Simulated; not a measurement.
**CdIn: energies, forces and stress near the listed structure**

A set of self-consistent runs on CdIn under moves of single atoms, random distortions, swapped elements, to map its energy surface near the listed cell.

Method: DFT PBE, scalar-relativistic, plane waves, PAW.

## Step 1: The starting structure

It takes space group P-6m2 (No. 187, hexagonal). The conventional cell has a = 3.140 Å, b = 3.140 Å, c = 5.772 Å, α = 90.00°, β = 90.00°, γ = 120.00°. Cd (site symmetry -6m2) is surrounded by 6 Cd at 3.14 Å and 6 In at 3.41 Å. In (site symmetry -6m2) is surrounded by 6 In at 3.14 Å and 6 Cd at 3.41 Å.

Coordinates:

```
Cd In
1.0
     3.14011    0.00000    0.00000
    -1.57006    2.71942    0.00000
     0.00000    0.00000    5.77185
Cd In
1 1
Direct
  0.00000 0.00000 0.50000
  0.66667 0.33333 0.00000
```

The structure comes from the Materials Project (structure only).

## Step 2: One element swapped, cell strained: Cd → Zn, first probe

The change: Zn takes all sites of Cd, and lengths are scaled by 0.954 as a first guess of the size; strain xx, yy, zz, yz, xz, xy = +0.7, +0.7, -8.3, +0.0, +0.0, +0.0 %.

input.yaml

```yaml
crystal:
  lattice:
    - [3.017230987, 0.0, 0.0]
    - [-1.5086154935, 2.6129986839, 0.0]
    - [0.0, 0.0, 5.0504841867]
  atoms:
    - { symbol: Zn, position: [0.0, 0.0, 0.5] }
    - { symbol: In, position: [0.66666667, 0.33333333, 0.0] }
basis:
  ecutwfc: 420
kpoints:
  mp_grid: { grid: [9, 9, 4] }
hamiltonian:
  xc: pbe
scf:
  occupations: { method: gaussian, width: 0.1 }
output:
  forces: true
  stress: true
  eigenvalues: true
```

Run with:

```bash
dft run input.yaml --threads 1 --pin off --max-ram 1331MiB --backend cpu --events-out ev --progress --plain --runs-dir out
```

The program printed, cut to the lines that bear on the results:

```text
Warning: RAYON_NUM_THREADS=1 ignored (pool sized by the plan → 1); use --threads N
[...]
Pseudopotentials: kind: paw
Pseudopotential: Zn, paw, valence charge 12, recommended cutoff 420 eV (normal), Zn.paw
Pseudopotential: In, paw, valence charge 13, recommended cutoff 420 eV (normal), In.paw
Functional definition: PBE
[...]
Crystal: 2 atoms, lattice volume = 39.818 Å³
Basis set: ecut = 420 eV, 761 PW (Γ), exchange–correlation on 48×48×72 points (8 copies of the dense FFT grid, shifted against one another)
Bands: 17, of which v1, the nominal top of the filled ones, is band 13 counted from 1 (12 counted from 0)
Symmetry: 12 space group operations
Space group: P-6m2 (ITA 187), of the structure as read, at distance tolerance 3.4e-5 Å
k-points: 36 of 324 (time reversal used)
[...]
SCF iter   1: F=—  HF=-8916.496130 eV  |F-HF|=—  |Δ(HF+E_count)|=         —  Δρ=1.99e-3  dr2=4.76e-3  ethr=1.77e-3  ⟨swp⟩=5.9  Hψ=3047  notcnv=0
[...]
SCF iter   7: F=-8916.494057 eV  HF=-8916.494057 eV  |F-HF|=1.60e-9  |Δ(HF+E_count)|=   2.38e-7  Δρ=1.04e-5  dr2=3.61e-8  ethr=4.00e-10  ⟨swp⟩=5.0  Hψ=2793  notcnv=0
[...]
SCF converged after 7 iterations
Free energy (F): -8916.494057 eV
[...]
E sigma→0 (E₀):  -8916.492781 eV
Entropy (-TS):   -0.002551 eV (-1.276 meV/atom)
Fermi energy:    11.055093 eV
[...]
--- Forces (eV/Å), atoms counted from 1 ---
  atom   1  Zn     0.00000000    -0.00000000     0.00000000
  atom   2  In     0.00000000    -0.00000000     0.00000000
[...]
--- Stress (GPa, compression-positive) ---
        8.540995       0.000000       0.000000
        0.000000       8.540995       0.000000
        0.000000       0.000000       0.713483
  P = ⅓ Tr σ = 5.9318 GPa (59.318 kbar)
--- Band table (eV; the first three rows and the last of 36) ---
  k-point 0: bands = ["-3.9610", "-3.8070", "-3.8070", "-3.4001", "-3.4001", "0.8235", "3.5787", "3.9065", "3.9065", "4.0929", "4.0929", "7.6205", "7.8809", "22.7786", "22.7786", "23.6319", "24.2491"]
[...]
```

It took 4.6 s on 1 thread of an x86-64 CPU, shared host; peak memory 0.35 GiB.

## Step 3: Substitution of an element, cell strained: Cd → Zn

input.yaml, as its differences from that of step 2:

```diff
@@ -11,3 +11,3 @@
 kpoints:
-  mp_grid: { grid: [9, 9, 4] }
+  mp_grid: { grid: [18, 18, 8] }
 hamiltonian:
```

Run with:

```bash
dft run input.yaml --threads 1 --pin off --max-ram 1331MiB --backend cpu --events-out ev --progress --plain --runs-dir out
```

The program printed, cut to the lines that bear on the results:

```text
Warning: RAYON_NUM_THREADS=1 ignored (pool sized by the plan → 1); use --threads N
[...]
[... 4 set-up lines as earlier in the session ...]
[...]
Crystal: 2 atoms, lattice volume = 39.818 Å³
Basis set: ecut = 420 eV, 761 PW (Γ), exchange–correlation on 48×48×72 points (8 copies of the dense FFT grid, shifted against one another)
Bands: 17, of which v1, the nominal top of the filled ones, is band 13 counted from 1 (12 counted from 0)
[... 2 set-up lines as earlier in the session ...]
k-points: 185 of 2592 (time reversal used)
[...]
SCF iter   1: F=—  HF=-8916.460986 eV  |F-HF|=—  |Δ(HF+E_count)|=         —  Δρ=1.77e-3  dr2=3.72e-3  ethr=1.77e-3  ⟨swp⟩=5.9  Hψ=15591  notcnv=0
[...]
SCF iter   7: F=-8916.459339 eV  HF=-8916.459339 eV  |F-HF|=9.79e-10  |Δ(HF+E_count)|=   8.22e-8  Δρ=6.41e-6  dr2=1.66e-8  ethr=4.00e-10  ⟨swp⟩=6.3  Hψ=14302  notcnv=0
[...]
SCF converged after 7 iterations
Free energy (F): -8916.459339 eV
[...]
E sigma→0 (E₀):  -8916.457569 eV
Entropy (-TS):   -0.003539 eV (-1.769 meV/atom)
Fermi energy:    11.140046 eV
[...]
--- Forces (eV/Å), atoms counted from 1 ---
  atom   1  Zn    -0.00000000    -0.00000000     0.00000000
  atom   2  In     0.00000000    -0.00000000     0.00000000
[...]
--- Stress (GPa, compression-positive) ---
        7.502760       0.000000       0.000000
        0.000000       7.502760       0.000000
        0.000000       0.000000       2.655583
  P = ⅓ Tr σ = 5.8870 GPa (58.870 kbar)
--- Band table (eV; the first three rows and the last of 185) ---
  k-point 0: bands = ["-3.9759", "-3.8253", "-3.8253", "-3.4155", "-3.4155", "0.8192", "3.5885", "3.9138", "3.9138", "4.1019", "4.1019", "7.6199", "7.8819", "22.7766", "22.7766", "23.6231", "24.2480"]
[...]
```

Wall time 21 s (1 thread of an x86-64 CPU, shared host); peak memory 0.46 GiB.

## Step 4: Variant: xc r2scan, occupations.method fermi_dirac, occupations.width 0.05

input.yaml, as its differences from that of step 3:

```diff
@@ -13,8 +13,8 @@
 hamiltonian:
-  xc: pbe
+  xc: r2scan
 scf:
-  occupations: { method: gaussian, width: 0.1 }
+  occupations: { method: fermi_dirac, width: 0.05 }
 output:
   forces: true
+  eigenvalues: true
   stress: true
-  eigenvalues: true
```

Run with:

```bash
dft run input.yaml --threads 1 --pin off --max-ram 1331MiB --backend cpu --events-out ev --progress --plain --runs-dir out
```

The program printed, cut to the lines that bear on the results:

```text
Warning: basis.ecutwfc = 420 eV is below the records' recommended 500 eV, and the density's cutoff is lower with it unless basis.ecutrho_ratio is high enough to keep the records' density cutoff: compare with a run at a higher cutoff
Warning: RAYON_NUM_THREADS=1 ignored (pool sized by the plan → 1); use --threads N
[...]
[... 1 set-up line as earlier in the session ...]
Pseudopotential: Zn, paw, valence charge 12, recommended cutoff 500 eV (meta_gga), Zn.paw
Pseudopotential: In, paw, valence charge 13, recommended cutoff 500 eV (meta_gga), In.paw
Functional definition: r2SCAN
[...]
Crystal: 2 atoms, lattice volume = 39.818 Å³
Basis set: ecut = 420 eV, 761 PW (Γ), exchange–correlation on 96×96×144 points (64 copies of the dense FFT grid, shifted against one another)
Bands: 17, of which v1, the nominal top of the filled ones, is band 13 counted from 1 (12 counted from 0)
[... 2 set-up lines as earlier in the session ...]
k-points: 185 of 2592 (time reversal used)
[...]
SCF iter   1: F=—  HF=-8937.037454 eV  |F-HF|=—  |Δ(HF+E_count)|=         —  Δρ=1.59e-2  dr2=5.04e-2  dr2_τ=3.34e-3  ethr=1.77e-3  ⟨swp⟩=6.0  Hψ=16013  notcnv=0
[...]
SCF iter   8: F=-8937.031724 eV  HF=-8937.031724 eV  |F-HF|=3.72e-8  |Δ(HF+E_count)|=   2.81e-7  Δρ=6.89e-6  dr2=1.99e-8  dr2_τ=1.44e-10  ethr=4.00e-10  ⟨swp⟩=6.7  Hψ=14222  notcnv=0
[...]
SCF converged after 8 iterations
Free energy (F): -8937.031724 eV
[...]
E sigma→0 (E₀):  -8937.028934 eV
Entropy (-TS):   -0.005579 eV (-2.789 meV/atom)
Fermi energy:    11.104149 eV
[...]
--- Forces (eV/Å), atoms counted from 1 ---
  atom   1  Zn    -0.00000000    -0.00000000     0.00000000
  atom   2  In     0.00000000    -0.00000000     0.00000000
[...]
--- Stress (GPa, compression-positive) ---
        4.514417       0.000000       0.000000
        0.000000       4.514417       0.000000
        0.000000       0.000000      -0.073485
  P = ⅓ Tr σ = 2.9851 GPa (29.851 kbar)
--- Band table (eV; the first three rows and the last of 185) ---
  k-point 0: bands = ["-4.6912", "-4.5254", "-4.5254", "-4.1019", "-4.1019", "0.2429", "3.1599", "3.4994", "3.4994", "3.6905", "3.6905", "7.3339", "7.7083", "23.3748", "23.3748", "24.1699", "24.8944"]
[...]
```

It took 40 s on 1 thread of an x86-64 CPU, shared host; peak memory 0.54 GiB.

| run | ending | energy change | pressure (GPa) | gap (eV) | force (eV/Å) | cycles | time |
| --- | --- | --- | --- | --- | --- | --- | --- |
| step 3 | converged | - | 5.9 | 0.00 | 0.00 | 7 | 21 s |
| variant | converged | not comparable | 3.0 | 0.00 | 0.00 | 8 | 40 s |

Total energies don't compare across a change of functional; the pressure goes from 5.9 to 3.0 GPa. The smearing changed too. The cutoff is under what these potentials recommend, as the log warns, so basis error is mixed in. Cost: 8 SCF cycles against 7, 40 s against 21 s.

## Step 5: Substitution of an element, cell strained: In → Al, first probe

What differs from the listed cell: Al takes all sites of In, and lengths are scaled by 0.956 as a first guess of the size; strain xx, yy, zz, yz, xz, xy = +4.6, +4.6, -4.4, +0.0, +0.0, +0.0 %.

input.yaml

```yaml
crystal:
  lattice:
    - [3.1403959949, 0.0, 0.0]
    - [-1.5701979975, 2.7196627095, 0.0]
    - [0.0, 0.0, 5.2757841148]
  atoms:
    - { symbol: Cd, position: [0.0, 0.0, 0.5] }
    - { symbol: Al, position: [0.66666667, 0.33333333, 0.0] }
basis:
  ecutwfc: 420
kpoints:
  mp_grid: { grid: [6, 6, 4] }
hamiltonian:
  xc: pbe
scf:
  occupations: { method: gaussian, width: 0.1 }
output:
  forces: true
  stress: true
  eigenvalues: true
```

Run with:

```bash
dft run input.yaml --threads 1 --pin off --max-ram 1331MiB --backend cpu --events-out ev --progress --plain --runs-dir out
```

The program printed, cut to the lines that bear on the results:

```text
Warning: RAYON_NUM_THREADS=1 ignored (pool sized by the plan → 1); use --threads N
[...]
[... 1 set-up line as earlier in the session ...]
Pseudopotential: Cd, paw, valence charge 20, recommended cutoff 420 eV (normal), Cd.paw
Pseudopotential: Al, paw, valence charge 3, recommended cutoff 420 eV (normal), Al.paw
[... 1 set-up line as earlier in the session ...]
[...]
Crystal: 2 atoms, lattice volume = 45.060 Å³
Basis set: ecut = 420 eV, 881 PW (Γ), exchange–correlation on 48×48×72 points (8 copies of the dense FFT grid, shifted against one another)
Bands: 16, of which v1, the nominal top of the filled ones, is band 12 counted from 1 (11 counted from 0)
[... 1 set-up line as earlier in the session ...]
Space group: P-6m2 (ITA 187), of the structure as read, at distance tolerance 3.6e-5 Å
k-points: 21 of 144 (time reversal used)
[...]
SCF iter   1: F=—  HF=-8791.654296 eV  |F-HF|=—  |Δ(HF+E_count)|=         —  Δρ=2.77e-3  dr2=1.87e-2  ethr=1.77e-3  ⟨swp⟩=5.1  Hψ=1589  notcnv=0
[...]
SCF iter   6: F=-8791.649986 eV  HF=-8791.649986 eV  |F-HF|=3.52e-9  |Δ(HF+E_count)|=   8.17e-8  Δρ=3.72e-6  dr2=4.71e-9  ethr=3.27e-10  ⟨swp⟩=3.7  Hψ=1361  notcnv=0
[...]
SCF converged after 6 iterations
Free energy (F): -8791.649986 eV
[...]
E sigma→0 (E₀):  -8791.647651 eV
Entropy (-TS):   -0.004670 eV (-2.335 meV/atom)
Fermi energy:    9.165800 eV
[...]
--- Forces (eV/Å), atoms counted from 1 ---
  atom   1  Cd    -0.00000000     0.00000000     0.00000000
  atom   2  Al     0.00000000     0.00000000     0.00000000
[...]
--- Stress (GPa, compression-positive) ---
       -3.928381      -0.000000       0.000000
        0.000000      -3.928381       0.000000
        0.000000       0.000000      -5.944588
  P = ⅓ Tr σ = -4.6004 GPa (-46.004 kbar)
--- Band table (eV; the first three rows and the last of 21) ---
  k-point 0: bands = ["-93.4819", "-54.5297", "-54.5297", "-54.5148", "0.1158", "0.4505", "0.4505", "0.5765", "0.9161", "0.9161", "6.4304", "6.4725", "18.9484", "18.9484", "20.2153", "20.2153"]
[...]
```

Wall time 2.7 s (1 thread of an x86-64 CPU, shared host); peak memory 0.32 GiB.

## Step 6: One element swapped, cell strained: In → Al

input.yaml, as its differences from that of step 5:

```diff
@@ -11,3 +11,3 @@
 kpoints:
-  mp_grid: { grid: [6, 6, 4] }
+  mp_grid: { grid: [15, 15, 8] }
 hamiltonian:
```

Run with:

```bash
dft run input.yaml --threads 1 --pin off --max-ram 1331MiB --backend cpu --events-out ev --progress --plain --runs-dir out
```

The program printed, cut to the lines that bear on the results:

```text
Warning: RAYON_NUM_THREADS=1 ignored (pool sized by the plan → 1); use --threads N
[...]
[... 4 set-up lines as earlier in the session ...]
[...]
Crystal: 2 atoms, lattice volume = 45.060 Å³
Basis set: ecut = 420 eV, 881 PW (Γ), exchange–correlation on 48×48×72 points (8 copies of the dense FFT grid, shifted against one another)
Bands: 16, of which v1, the nominal top of the filled ones, is band 12 counted from 1 (11 counted from 0)
[... 2 set-up lines as earlier in the session ...]
k-points: 135 of 1800 (time reversal used)
[...]
SCF iter   1: F=—  HF=-8791.562261 eV  |F-HF|=—  |Δ(HF+E_count)|=         —  Δρ=8.82e-4  dr2=4.13e-4  ethr=1.77e-3  ⟨swp⟩=5.0  Hψ=10214  notcnv=0
[...]
SCF iter   6: F=-8791.562680 eV  HF=-8791.562680 eV  |F-HF|=5.58e-9  |Δ(HF+E_count)|=   7.66e-9  Δρ=4.19e-6  dr2=6.12e-9  ethr=1.45e-10  ⟨swp⟩=3.0  Hψ=7907  notcnv=0
[...]
SCF converged after 6 iterations
Free energy (F): -8791.562680 eV
[...]
E sigma→0 (E₀):  -8791.561026 eV
Entropy (-TS):   -0.003310 eV (-1.655 meV/atom)
Fermi energy:    9.515946 eV
[...]
--- Forces (eV/Å), atoms counted from 1 ---
  atom   1  Cd    -0.00000000     0.00000000     0.00000000
  atom   2  Al    -0.00000000     0.00000000     0.00000000
[...]
--- Stress (GPa, compression-positive) ---
       -4.564730       0.000000       0.000000
        0.000000      -4.564730       0.000000
        0.000000       0.000000      -3.942405
  P = ⅓ Tr σ = -4.3573 GPa (-43.573 kbar)
--- Band table (eV; the first three rows and the last of 135) ---
  k-point 0: bands = ["-93.3870", "-54.4298", "-54.4298", "-54.4283", "0.1947", "0.5539", "0.5539", "0.5703", "1.0048", "1.0048", "6.4347", "6.4646", "18.8825", "18.8825", "20.1549", "20.1549"]
[...]
```

Wall time 13 s (1 thread of an x86-64 CPU, shared host); peak memory 0.41 GiB.

## Step 7: A random distortion, cell strained

The change: strain xx, yy, zz, yz, xz, xy = +2.7, +4.8, +6.6, -0.5, +1.5, -1.3 %; atoms moved by 0.03 Å root mean square, at most 0.03 Å.

input.yaml

```yaml
crystal:
  lattice:
    - [3.2246780812, -0.040978498, 0.0485775758]
    - [-1.6478274609, 2.8696519169, -0.0365533684]
    - [0.0892904881, -0.0260310343, 6.1536557132]
  atoms:
    - { symbol: Cd, position: [0.0093969783, 0.0081892487, 0.4980474191] }
    - { symbol: In, position: [0.6572696917, 0.3251440813, 0.0019525809] }
basis:
  ecutwfc: 420
kpoints:
  mp_grid: { grid: [14, 12, 6] }
hamiltonian:
  xc: pbe
scf:
  occupations: { method: gaussian, width: 0.1 }
output:
  forces: true
  stress: true
  eigenvalues: true
  populations: true
```

Run with:

```bash
dft run input.yaml --threads 1 --pin off --max-ram 1331MiB --backend cpu --events-out ev --progress --plain --runs-dir out
```

The program printed, cut to the lines that bear on the results:

```text
Warning: RAYON_NUM_THREADS=1 ignored (pool sized by the plan → 1); use --threads N
[...]
[... 4 set-up lines as earlier in the session ...]
[...]
Crystal: 2 atoms, lattice volume = 56.515 Å³
Basis set: ecut = 420 eV, 1123 PW (Γ), exchange–correlation on 48×48×90 points (8 copies of the dense FFT grid, shifted against one another)
Bands: 21, of which v1, the nominal top of the filled ones, is band 17 counted from 1 (16 counted from 0)
Symmetry: 1 space group operations
Space group: P1 (ITA 1), of the structure as read, at distance tolerance 3.8e-5 Å
k-points: 508 of 1008 (time reversal used)
[...]
SCF converged after 6 iterations
Free energy (F): -13852.169527 eV
[...]
E sigma→0 (E₀):  -13852.166909 eV
Entropy (-TS):   -0.005237 eV (-2.619 meV/atom)
Fermi energy:    9.767680 eV
[...]
--- Forces (eV/Å), atoms counted from 1 ---
  atom   1  Cd     0.00044488    -0.00053120     0.01783187
  atom   2  In    -0.00044527     0.00053328    -0.01783609
[...]
--- Stress (GPa, compression-positive) ---
       -1.615293       0.357944      -0.082358
        0.357944      -1.552595      -0.065619
       -0.082358      -0.065619      -3.405542
  P = ⅓ Tr σ = -2.1911 GPa (-21.911 kbar)
--- Band table (eV; the first three rows and the last of 508) ---
  k-point 0: bands = ["-92.9234", "-53.9829", "-53.9657", "-53.9634", "-4.9617", "-4.8997", "-4.8349", "-4.6729", "-4.6609", "0.7945", "1.0311", "1.1333", "1.3868", "1.4163", "1.4349", "5.5996", "7.0147", "17.6131", "19.8162", "20.2026", "21.0469"]
[...]
--- Löwdin populations: 2 sites ---
  site symbol       q [e]
     0     Cd     19.2921
     1     In     13.4557
  spilling = 0.007643 (of n_electrons = 33.000000)
```

Wall time 94 s (1 thread of an x86-64 CPU, shared host); peak memory 0.8 GiB.

Site by site:

| atom | Löwdin electrons |
| --- | --- |
| Cd1 | 19.29 |
| In2 | 13.46 |

The Löwdin counts miss 0.25 of the 33 electrons, which the atomic orbitals do not span, so they are no charges.

## Step 8: One atom moved

The change: atom 1 (Cd) moved by 0.09 Å.

input.yaml

```yaml
crystal:
  lattice:
    - [3.1401147899, 0.0, 0.0]
    - [-1.570057395, 2.7194191789, 0.0]
    - [0.0, 0.0, 5.77184797]
  atoms:
    - { symbol: Cd, position: [-0.0131672908, 0.0123519023, 0.5099257639] }
    - { symbol: In, position: [0.66666667, 0.33333333, 0.0] }
basis:
  ecutwfc: 420
kpoints:
  mp_grid: { grid: [15, 15, 6] }
hamiltonian:
  xc: pbe
scf:
  occupations: { method: gaussian, width: 0.1 }
output:
  forces: true
  stress: true
  eigenvalues: true
  populations: true
```

Run with:

```bash
dft run input.yaml --threads 1 --pin off --max-ram 1331MiB --backend cpu --events-out ev --progress --plain --runs-dir out
```

The program printed, cut to the lines that bear on the results:

```text
Warning: RAYON_NUM_THREADS=1 ignored (pool sized by the plan → 1); use --threads N
[...]
[... 4 set-up lines as earlier in the session ...]
[...]
Crystal: 2 atoms, lattice volume = 49.287 Å³
Basis set: ecut = 420 eV, 931 PW (Γ), exchange–correlation on 48×48×80 points (8 copies of the dense FFT grid, shifted against one another)
Bands: 21, of which v1, the nominal top of the filled ones, is band 17 counted from 1 (16 counted from 0)
[... 1 set-up line as earlier in the session ...]
Space group: P1 (ITA 1), of the structure as read, at distance tolerance 3.7e-5 Å
k-points: 676 of 1350 (time reversal used)
[...]
SCF converged after 6 iterations
Free energy (F): -13852.206193 eV
[...]
E sigma→0 (E₀):  -13852.205197 eV
Entropy (-TS):   -0.001993 eV (-0.996 meV/atom)
Fermi energy:    11.765121 eV
[...]
--- Forces (eV/Å), atoms counted from 1 ---
  atom   1  Cd     0.00461602    -0.00258231    -0.10805743
  atom   2  In    -0.00461655     0.00258262     0.10806614
[...]
--- Stress (GPa, compression-positive) ---
        2.654046       0.041367      -0.018494
        0.041367       2.699596       0.010334
       -0.018494       0.010334       0.597035
  P = ⅓ Tr σ = 1.9836 GPa (19.836 kbar)
--- Band table (eV; the first three rows and the last of 676) ---
  k-point 0: bands = ["-91.0785", "-52.1386", "-52.1132", "-52.1124", "-3.1186", "-3.0000", "-2.9999", "-2.7191", "-2.7177", "2.3829", "2.6512", "2.8815", "2.8820", "3.3134", "3.3143", "7.7209", "8.5031", "20.9873", "22.9130", "23.0407", "24.0930"]
[...]
--- Löwdin populations: 2 sites ---
  site symbol       q [e]
     0     Cd     19.1956
     1     In     13.5347
  spilling = 0.008174 (of n_electrons = 33.000000)
```

It took 1.8 min on 1 thread of an x86-64 CPU, shared host; peak memory 0.88 GiB.

Site by site:

| atom | Löwdin electrons |
| --- | --- |
| Cd1 | 19.20 |
| In2 | 13.53 |

The Löwdin counts miss 0.27 of the 33 electrons, which the atomic orbitals do not span, so they are no charges.

## Step 9: Summary of results

```
step                                                case  energy (meV/atom)  pressure (GPa)  largest force (eV/Å)  gap on the mesh (eV)
   3  substitution of an element, cell strained: Cd → Zn                n/a             5.9                  0.00                  0.00
   6         one element swapped, cell strained: In → Al                n/a            -4.4                  0.00                  0.00
   7                  a random distortion, cell strained               +0.0            -2.2                  0.02                  0.00
   8                                      one atom moved             -19.1*             2.0                  0.11                  0.00
```

Energies are counted from step 7, with the smearing taken to zero; a star marks another k mesh, which can shift energies by itself, so starred rows don't rank against the others. Other atoms or functionals have another zero of energy (n/a). A gap of 0.00 means none on the mesh at this level.

What this shows: Among the distorted cells of the listed formula and level the largest force, 0.11 eV/Å, comes in step 8, shared by 2 atoms. The distorted cells of the listed formula and level show no gap on the mesh.
